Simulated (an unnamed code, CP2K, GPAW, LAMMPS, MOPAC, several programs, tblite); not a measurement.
# What cheap methods get right for SiGe, part 2 of 2

Aim: run SiGe through methods of unlike cost and see what each gets.

Several programs; a static lattice, no spin polarisation.

**6. PBE/single-zeta (small basis, GPAW 26.7.0)**

run.py reads:

```python
import json
from ase import Atoms
from gpaw import GPAW, PW, FermiDirac

atoms = Atoms(['Ge', 'Ge', 'Si', 'Si'],
              cell=[[3.906437, -0.0, -0.0], [-1.953219, 3.383074, 0.0], [-0.0, 0.0, 6.447811]],
              scaled_positions=[[0.333333, 0.666667, 0.000397], [0.666667, 0.333333, 0.500397], [0.333333, 0.666667, 0.374603], [0.666667, 0.333333, 0.874603]],
              pbc=True)
calc = GPAW(mode='lcao', basis='sz(dzp)', h=0.2, xc='PBE', kpts={'size': (6, 6, 4), 'gamma': True},
            occupations=FermiDirac(0.02), maxiter=100, legacy_gpaw=True, txt='gpaw.txt')
atoms.calc = calc
res = {'energy': atoms.get_potential_energy(force_consistent=True)}
res['electrons'] = calc.get_number_of_electrons()
res['k'] = calc.get_ibz_k_points().tolist()
res['levels'] = [calc.get_eigenvalues(kpt=i).tolist() for i in range(len(res['k']))]
points = [[0.0, 0.0, 0.0], [0.5, 0.0, 0.0], [0.333333, 0.333333, 0.0], [0.0, 0.0, 0.5], [0.5, 0.0, 0.5], [0.333333, 0.333333, 0.5], [0.0, 0.5, 0.0]]
bands = calc.fixed_density(kpts=points, symmetry='off', txt='bands.txt')
res['points'] = [bands.get_eigenvalues(kpt=i).tolist() for i in range(len(points))]
json.dump(res, open('results.json', 'w'))
print('free energy (eV):', round(res['energy'], 5))
```

Started as:

```bash
python run.py
```

Standard output, shortened:

```text
[...]
    cutoffs:
[...]
  Total Charge: 0.000000
[...]
Number of atoms: 4
[...]
Number of bands in calculation: 14
Number of valence electrons: 16
[...]
iter:   1   -17.344855        c
[...]
iter:   7   -17.329041c       c -4.03c
Converged after 7 iterations.
Dipole moment: (0.342660, 0.593504, 1.819919) |e|*Ang
Energy contributions relative to reference atoms: (reference = -129967.964205)
Kinetic:        +23.436494
Potential:      -19.986528
External:        +0.000000
XC:             -20.792044
Entropy (-ST):   -0.000000
Local:           +0.013037
SIC:             +0.000000
--------------------------
Free energy:    -17.329041
Extrapolated:   -17.329041
[...]
 Kpt  Band  Eigenvalues  Occupancy
  0     6      5.74742    2.00000
  0     7      5.74791    2.00000
  0     8      6.48867    0.00000
  0     9      7.00272    0.00000
  1     6      5.36525    2.00000
  1     7      5.36574    2.00000
  1     8      6.67166    0.00000
  1     9      7.82496    0.00000
Fermi level: 6.12931
Gap: 0.741 eV
Transition (v -> c):
  (s=0, k=0, n=7, [0.00, 0.00, 0.00]) -> (s=0, k=0, n=8, [0.00, 0.00, 0.00])
No difference between direct/indirect transitions
free energy (eV): -17.32904
```

Hardware: 1 thread of Arm Neoverse V2, shared host.

Gap 0.74 eV.

**7. coarse PBE (low cutoff and mesh, the unnamed code)**

input.yaml reads:

```yaml
crystal:
  lattice:
    - [3.906437303, 0.0, 0.0]
    - [-1.9532186515, 3.3830739427, 0.0]
    - [0.0, 0.0, 6.4478110294]
  atoms:
    - { symbol: Ge, position: [0.3333333333, 0.6666666667, 0.000397404] }
    - { symbol: Ge, position: [0.6666666667, 0.3333333333, 0.500397404] }
    - { symbol: Si, position: [0.3333333333, 0.6666666667, 0.374602596] }
    - { symbol: Si, position: [0.6666666667, 0.3333333333, 0.874602596] }
kpoints:
  mp_grid: { grid: [6, 6, 2] }
  band_path:
    path:
      - [0.0, 0.0, 0.0]
      - [0.5, 0.0, 0.0]
      - [0.3333333333, 0.3333333333, 0.0]
      - [0.0, 0.0, 0.5]
      - [0.5, 0.0, 0.5]
      - [0.3333333333, 0.3333333333, 0.5]
      - [0.0, 0.5, 0.0]
    npoints: 1
hamiltonian:
  xc: pbe
scf:
  occupations: { method: fermi_dirac, width: 0.02 }
  n_extra_bands: 5
output:
  forces: true
  stress: true
  eigenvalues: true
basis:
  ecutwfc: 260
```

Started as:

```bash
dft run input.yaml --threads 2 --pin off --max-ram 2764MiB --backend cpu --events-out ev --progress --plain --runs-dir out
```

Standard output:

```text
Warning: basis.ecutwfc = 260 eV is below the records' recommended 420 eV, and the density's cutoff is lower with it unless basis.ecutrho_ratio is high enough to keep the records' density cutoff: compare with a run at a higher cutoff
Warning: RAYON_NUM_THREADS=2 ignored (pool sized by the plan → 2); use --threads N
scf.n_extra_bands = 5 over 18 filled bands (N_el = 36.0): the run solves 23 bands
Engine: dft, aarch64-unknown-linux-gnu
Pseudopotentials: kind: paw
Pseudopotential: Ge, paw, valence charge 14, recommended cutoff 420 eV (normal), Ge.paw
Pseudopotential: Si, paw, valence charge 4, recommended cutoff 420 eV (normal), Si.paw
Functional definition: PBE
  parameter kappa = 0.804
  parameter beta = 0.06672455060314922
  exchange = pbe_x(kappa = kappa, mu = beta*pi^2/3)
  correlation = pbe_c(beta = beta)
Crystal: 4 atoms, lattice volume = 85.213 Å³
Basis set: ecut = 260 eV, 785 PW (Γ), exchange–correlation on 48×48×72 points (8 copies of the dense FFT grid, shifted against one another)
Bands: 23, of which v1, the nominal top of the filled ones, is band 18 counted from 1 (17 counted from 0)
Symmetry: 12 space group operations
Space group: P63mc (ITA 186), of the structure as read, at distance tolerance 4.4e-5 Å
k-points: 14 of 72
Non-local potential: Ge, projectors of the file, l = 0: 2, l = 1: 2, l = 2: 3, l = 3: 1
Non-local potential: Si, projectors of the file, l = 0: 2, l = 1: 2, l = 2: 2
PAW form: soft (Blöchl's): semilocal exchange-correlation on the pseudo side does not see the compensation charge
PAW one-centre angular grid: Ge, 590 points (default); XC on 64 Gauss nodes
PAW one-centre angular grid: Si, 110 points (default); XC on 64 Gauss nodes
Initial density: superposition of atomic densities (neutral atoms: chi_scale 0, normalization atom), corrected by the library's trained network
Initial wavefunctions: pseudopotential atomic-orbital guess
Functional: x = pbe(κ = 0.804, μ = 0.2195149727645171), c = pbe(β = 0.06672455060314922)
SCF iter   1: F=—  HF=-9859.819633 eV  |F-HF|=—  |Δ(HF+E_count)|=         —  Δρ=4.17e-3  dr2=6.39e-3  ethr=1.77e-3  ⟨swp⟩=6.5  Hψ=1546  notcnv=0
preconditioner: auto → Resta (q_TF=auto, 2.363 Å⁻¹)  ε∞=4.6  [insulator: Δε(μ)=0.447 eV  Ē_g=8.503 eV  σ=0.020 eV  W_gap=1.00  n_scr=22 (ndim 8)  ℏωp=16.1 eV  f_vac=0.019  D(μ)=0.00/eV (n_scr^D=0)  ε∞_Penn≈4.6]
SCF iter   2: F=—  HF=-9859.688108 eV  |F-HF|=—  |Δ(HF+E_count)|=   1.32e-1  Δρ=5.48e-3  dr2=1.65e-2  ethr=1.78e-5  ⟨swp⟩=2.8  Hψ=775  notcnv=0  defer=10
SCF iter   3: F=—  HF=-9859.686604 eV  |F-HF|=—  |Δ(HF+E_count)|=   1.50e-3  Δρ=2.54e-3  dr2=3.13e-3  ethr=1.78e-5  ⟨swp⟩=2.0  Hψ=480  notcnv=0  defer=10
SCF iter   4: F=—  HF=-9859.685066 eV  |F-HF|=—  |Δ(HF+E_count)|=   1.54e-3  Δρ=3.12e-4  dr2=5.97e-5  ethr=8.71e-6  ⟨swp⟩=2.6  Hψ=422  notcnv=0  defer=10
SCF iter   5: F=—  HF=-9859.685281 eV  |F-HF|=—  |Δ(HF+E_count)|=   2.14e-4  Δρ=4.40e-5  dr2=1.49e-6  ethr=1.66e-7  ⟨swp⟩=2.1  Hψ=548  notcnv=0  defer=10
SCF iter   6: F=—  HF=-9859.685283 eV  |F-HF|=—  |Δ(HF+E_count)|=   1.88e-6  Δρ=9.69e-6  dr2=1.17e-7  ethr=4.15e-9  ⟨swp⟩=2.1  Hψ=414  notcnv=0  defer=10
SCF iter   7: F=-9859.685283 eV  HF=-9859.685283 eV  |F-HF|=6.28e-9  |Δ(HF+E_count)|=   2.35e-7  Δρ=1.84e-6  dr2=3.70e-9  ethr=2.78e-10  ⟨swp⟩=7.1  Hψ=1319  notcnv=0
SCF 1 converged in 7 iterations: F = -9859.685283 eV  dr2 = 3.70e-9
NSCF: frozen V_eff on 7 k-points
SCF converged after 7 iterations
Free energy (F): -9859.685283 eV
Harris-Foulkes:  -9859.685283 eV  (|F-HF|=6.28e-9)
Internal energy: -9859.685282 eV  (E = F + TS)
E sigma→0 (E₀):  -9859.685283 eV
Entropy (-TS):   -0.000001 eV (-0.000 meV/atom)
Fermi energy:    7.905122 eV
--- Per-component energies (eV) ---
  E_band       = -317.781002
  E_kinetic    = 304.689465
  E_local      = -5312.413050  (includes V_loc(G=0)·N_el)
  E_nonlocal   = 912.989793
  E_hartree    = 2339.408636
  E_xc         = -261.272080
  E_vxc        = -222.447087  (∫ρ·V_xc dr)
  E_paw        = -5087.465059  (= ΣΔE_a)
  E_vpaw       = -679.346231  (= ΣTr[D̂ρ^β])
  E_aug_tail   = -0.070789  (compensation charges beyond the density's cutoff)
  E_ewald      = -2755.552198
  E_smearing   = -0.000001  (= −TS)
  E_closure    = 0.000000  (closes the sum)
  Σ components = -9859.685283   (vs F -9859.685283, Δ=0.00e0)
--- Forces (eV/Å), atoms counted from 1 ---
  atom   1  Ge     0.00000000     0.00000000    -0.01436832
  atom   2  Ge    -0.00000000    -0.00000000    -0.01436832
  atom   3  Si    -0.00000000     0.00000000     0.01434867
  atom   4  Si    -0.00000000    -0.00000000     0.01434867
  max |Σ_I F_I| component: 3.93e-5 eV/Å
--- Stress (GPa, compression-positive) ---
        2.568889       0.000000      -0.000000
       -0.000000       2.568889      -0.000000
       -0.000000      -0.000000       2.146748
  P = ⅓ Tr σ = 2.4282 GPa (24.282 kbar)
--- Band table (eV; the first three rows and the last of 14) ---
  k-point 0: bands = ["-17.6012", "-17.5786", "-17.5786", "-17.5751", "-17.5608", "-17.5608", "-17.5567", "-17.5567", "-17.5304", "-17.5304", "-4.9381", "-2.7930", "0.2363", "6.1159", "6.1159", "7.3892", "7.6893", "7.6893", "8.1351", "9.1732", "9.7663", "9.7663", "10.3797"]
  k-point 1: bands = ["-17.6040", "-17.6040", "-17.5990", "-17.5990", "-17.5990", "-17.5990", "-17.5727", "-17.5727", "-17.5727", "-17.5727", "-4.1799", "-4.1799", "3.1418", "3.1418", "6.7263", "6.7263", "6.7263", "6.7263", "8.9247", "8.9247", "10.8067", "10.8067", "10.8067"]
  k-point 2: bands = ["-17.6021", "-17.5961", "-17.5877", "-17.5784", "-17.5752", "-17.5716", "-17.5608", "-17.5520", "-17.5514", "-17.5489", "-4.6284", "-2.4806", "0.3298", "4.1675", "5.4504", "5.5604", "6.8589", "7.1695", "8.9038", "9.8905", "10.5353", "10.7098", "10.9402"]
  k-point 13: bands = ["-17.5922", "-17.5922", "-17.5862", "-17.5862", "-17.5782", "-17.5782", "-17.5617", "-17.5617", "-17.5541", "-17.5541", "-1.7466", "-1.7466", "-0.0735", "-0.0735", "3.2159", "3.2159", "5.6069", "5.6069", "9.0932", "9.0932", "11.5092", "11.5092", "13.4519"]
```

Run time: 0.97 s. Hardware: 2 threads of Arm Neoverse V2, shared host; peak memory 0.29 GiB.

Gap 0.45 eV; pressure 2.4 GPa.

Further single points at scaled volumes (the reference cell, shape and fractional coordinates held; logs not shown):

| volume (Å³/atom) | energy (meV/atom, from the lowest) |
| --- | --- |
| 19.60 | 77.7 |
| 20.45 | 25.0 |
| 21.30 | 10.7 |
| 22.16 | 0.0 |
| 23.01 | 12.8 |
| 23.86 | 31.7 |

No fit is made from these points.

**8. GLLB-SC (model potential, GPAW 26.7.0)**

GLLB-SC adds a derivative discontinuity to the Kohn-Sham gap; it has no energy to relax with.

run.py reads:

```python
import json
from ase import Atoms
from gpaw import GPAW, PW, FermiDirac

atoms = Atoms(['Ge', 'Ge', 'Si', 'Si'],
              cell=[[3.906437, -0.0, -0.0], [-1.953219, 3.383074, 0.0], [-0.0, 0.0, 6.447811]],
              scaled_positions=[[0.333333, 0.666667, 0.000397], [0.666667, 0.333333, 0.500397], [0.333333, 0.666667, 0.374603], [0.666667, 0.333333, 0.874603]],
              pbc=True)
calc = GPAW(mode=PW(400), xc='GLLBSC', kpts={'size': (6, 6, 4), 'gamma': True},
            occupations=FermiDirac(0.02), maxiter=100, legacy_gpaw=True, txt='gpaw.txt')
atoms.calc = calc
res = {'energy': atoms.get_potential_energy(force_consistent=True)}
res['electrons'] = calc.get_number_of_electrons()
res['k'] = calc.get_ibz_k_points().tolist()
res['levels'] = [calc.get_eigenvalues(kpt=i).tolist() for i in range(len(res['k']))]
points = [[0.0, 0.0, 0.0], [0.5, 0.0, 0.0], [0.333333, 0.333333, 0.0], [0.0, 0.0, 0.5], [0.5, 0.0, 0.5], [0.333333, 0.333333, 0.5], [0.0, 0.5, 0.0]]
bands = calc.fixed_density(kpts=points, symmetry='off', nbands=round(res['electrons']) // 2 + 6, convergence={'bands': -2}, txt='bands.txt')
res['points'] = [bands.get_eigenvalues(kpt=i).tolist() for i in range(len(points))]
homo, lumo = bands.get_homo_lumo()
potential = calc.hamiltonian.xc.response.calculate_discontinuity_potential(homo, lumo)
res['discontinuity'] = bands.hamiltonian.xc.response.calculate_discontinuity(potential)
json.dump(res, open('results.json', 'w'))
print('free energy (eV):', round(res['energy'], 5))
```

Started as:

```bash
python run.py
```

Standard output, shortened:

```text
[...]
  mode: {ecut: 400.0,
[...]
    cutoffs:
[...]
  Cutoff energy: 400.000 eV
[...]
  Total Charge: 0.000000
[...]
Number of atoms: 4
[...]
Number of bands in calculation: 14
Number of valence electrons: 16
[...]
iter:   1   -19.850206
[...]
iter:  14   -20.774445c  -7.57c -4.02c
Converged after 14 iterations.
Dipole moment: (-0.000000, 0.000000, 3.285602) |e|*Ang
Energy contributions relative to reference atoms: (reference = -129852.616882)
Kinetic:        +84.251863
Potential:      -75.733653
External:        +0.000000
XC:             -29.885026
Entropy (-ST):   -0.000000
Local:           +0.592371
SIC:             +0.000000
--------------------------
Free energy:    -20.774445
Extrapolated:   -20.774445
GLLBSC response reference energy: 5.65547 eV (from HOMO)
[...]
 Kpt  Band  Eigenvalues  Occupancy
  0     6      5.65514    2.00000
  0     7      5.65517    2.00000
  0     8      6.30676    0.00000
  0     9      7.44914    0.00000
  1     6      5.30553    2.00000
  1     7      5.30556    2.00000
  1     8      6.51119    0.00000
  1     9      7.93674    0.00000
Fermi level: 5.92711
Gap: 0.552 eV
Transition (v -> c):
  (s=0, k=0, n=7, [0.00, 0.00, 0.00]) -> (s=0, k=73, n=8, [0.50, 0.50, 0.00])
Direct/indirect transitions are different
Direct gap: 0.652 eV
Transition at: (s=0, k=0, n=7, [0.00, 0.00, 0.00])
free energy (eV): -20.77445
```

Hardware: 1 thread of Arm Neoverse V2, shared host.

Kohn-Sham gap 0.55 eV; with the derivative discontinuity of 0.24 eV the gap is 0.79 eV.

**9. r2SCAN (plane waves, the unnamed code)**

Changes to input.yaml since step 7:

```diff
@@ -11,3 +11,3 @@
 kpoints:
-  mp_grid: { grid: [6, 6, 2] }
+  mp_grid: { grid: [12, 12, 4] }
   band_path:
@@ -23,5 +23,5 @@
 hamiltonian:
-  xc: pbe
+  xc: r2scan
 scf:
-  occupations: { method: fermi_dirac, width: 0.02 }
+  occupations: { method: fixed }
   n_extra_bands: 5
@@ -31,3 +31 @@
   eigenvalues: true
-basis:
-  ecutwfc: 260
```

Started as:

```bash
dft run input.yaml --threads 2 --pin off --max-ram 2764MiB --backend cpu --events-out ev --progress --plain --runs-dir out
```

Standard output, shortened:

```text
Warning: RAYON_NUM_THREADS=2 ignored (pool sized by the plan → 2); use --threads N
scf.n_extra_bands = 5 over 18 filled bands (N_el = 36.0): the run solves 23 bands
[...]
Pseudopotentials: kind: paw
Pseudopotential: Ge, paw, valence charge 14, recommended cutoff 500 eV (meta_gga), Ge.paw
Pseudopotential: Si, paw, valence charge 4, recommended cutoff 500 eV (meta_gga), Si.paw
Functional definition: r2SCAN
[...]
Crystal: 4 atoms, lattice volume = 85.213 Å³
Basis set: ecut = 500 eV, 2153 PW (Γ), exchange–correlation on 120×120×192 points (64 copies of the dense FFT grid, shifted against one another)
Bands: 23, of which v1, the nominal top of the filled ones, is band 18 counted from 1 (17 counted from 0)
Symmetry: 12 space group operations
Space group: P63mc (ITA 186), of the structure as read, at distance tolerance 4.4e-5 Å
k-points: 57 of 576 (time reversal used)
[...]
SCF iter   1: F=—  HF=-9883.817094 eV  |F-HF|=—  |Δ(HF+E_count)|=         —  Δρ=5.62e-3  dr2=2.57e-2  dr2_τ=1.58e-2  ethr=1.77e-3  ⟨swp⟩=4.0  Hψ=5320  notcnv=0  defer=154
[...]
SCF iter   6: F=-9883.835434 eV  HF=-9883.835433 eV  |F-HF|=1.09e-8  |Δ(HF+E_count)|=  4.00e-11  Δρ=6.08e-6  dr2=3.37e-8  dr2_τ=6.56e-10  ethr=2.78e-10  ⟨swp⟩=8.4  Hψ=7713  notcnv=0
[...]
NSCF: frozen V_eff on 7 k-points
SCF converged after 6 iterations
Free energy (F): -9883.835434 eV
[...]
E sigma→0 (E₀):  -9883.835434 eV
Fermi energy:    7.564155 eV
[...]
--- Forces (eV/Å), atoms counted from 1 ---
  atom   1  Ge     0.00000000     0.00000000     0.00692498
  atom   2  Ge     0.00000000    -0.00000000     0.00692498
  atom   3  Si    -0.00000000     0.00000000    -0.00692506
  atom   4  Si    -0.00000000     0.00000000    -0.00692506
[...]
--- Stress (GPa, compression-positive) ---
       -0.092010      -0.000000      -0.000000
       -0.000000      -0.092010       0.000000
       -0.000000       0.000000       0.143784
  P = ⅓ Tr σ = -0.0134 GPa (-0.134 kbar)
--- Band table (eV; the first three rows and the last of 57) ---
[... band rows left out ...]
[...]
```

Run time: 11 s. Hardware: 2 threads of Arm Neoverse V2, shared host; peak memory 0.51 GiB.

Gap 0.66 eV; pressure 0.0 GPa.

An earlier relaxation at this level, not shown, gives 21.30 Å³ an atom.

Further single points at scaled volumes (its own cell, shape and fractional coordinates held; logs not shown):

| volume (Å³/atom) | energy (meV/atom, from the lowest) |
| --- | --- |
| 20.02 | 22.7 |
| 20.66 | 5.4 |
| 21.30 | 0.0 |
| 21.94 | 4.8 |
| 22.58 | 18.1 |

A third-order Birch-Murnaghan fit gives V₀ = 21.30 Å³ an atom and B₀ = 85 GPa, with shape and fractional coordinates held.

**10. Cost against accuracy**

Run the same way but not shown above: PM6, PM7, GFN2-xTB (tblite), PBE/SZV, PBE.

Gap and time are those of the single point on the reference cell; the volume comes from each method's relaxation, or else from its energy curve; the modulus is at fixed shape. Times are rough (shared host). GLLB-SC's gap includes its derivative discontinuity.

| method | kind | gap (eV) | volume (Å³/atom) | B₀ (GPa) | atoms computed | CPU time |
| --- | --- | --- | --- | --- | --- | --- |
| SiCGe.tersoff | force field | – | 21.27 | 86 | 4 | – |
| PM6 | semi-empirical | – | – | – | 72 | – |
| PM7 | semi-empirical | 5.23 | 19.96 | 189 | 72 | – |
| GFN1-xTB (tblite) | tight binding | 0.35 | 23.51 | 76 | 72 | – |
| GFN2-xTB (tblite) | tight binding | 1.74 | 20.44 | 81 | 72 | – |
| PBE/DZVP | small basis | 0.46 | 22.12 | 74 | 4 | – |
| PBE/single-zeta | small basis | 0.74 | – | – | 4 | – |
| PBE/SZV | small basis | 2.13 | 22.08 | 86 | 4 | – |
| coarse PBE | low cutoff and mesh | 0.45 | – | – | 4 | 1.8 s |
| GLLB-SC | model potential | 0.79 | – | – | 4 | – |
| PBE | plane waves | 0.45 | 21.92 | 74 | 4 | 10 s |
| r2SCAN | plane waves | 0.66 | 21.30 | 85 | 4 | 23 s |

**11. Outcome**

What follows sums up all 2 parts.

| quantity | value |
| --- | --- |
| r2SCAN | gap 0.66 eV, 21.30 Å³/atom, B₀ 85 GPa |
| gap: nearest and farthest of the other methods | PBE/single-zeta (+0.08 eV), PM7 (+4.57 eV) |
| volume: nearest and farthest of the other methods | SiCGe.tersoff (-0.1 %), GFN1-xTB (tblite) (+10.4 %) |
| bulk modulus: nearest and farthest of the other methods | SiCGe.tersoff, PBE/SZV (about 2 % off); PM7 (+123 %) |

For the gap, of the 8 methods compared (full PBE left aside), PBE/single-zeta comes nearest to r2SCAN and PM7 is farthest. For the volume, of the 6 methods compared (full PBE left aside), SiCGe.tersoff comes nearest to r2SCAN and GFN1-xTB (tblite) is farthest. For the bulk modulus (full PBE left aside), SiCGe.tersoff, PBE/SZV tie for nearest to r2SCAN; PM7 is farthest. Classical potentials are fitted to lattice constants of common crystals, so a close volume there is built in, not predicted. A minimal basis or a coarse cutoff and mesh shifts results by its own error, so closeness to r2SCAN can be chance. Cluster runs see only the k-points that fold onto the zone centre, so their gaps can miss the band edges. GLLB-SC is compared with its derivative discontinuity added. PM6 ended in an unphysical state and is left out of the comparison. No volume is given for PBE/single-zeta, coarse PBE, which can hide a larger miss. r2SCAN is a yardstick, not the truth: it usually gives gaps below the measured ones.
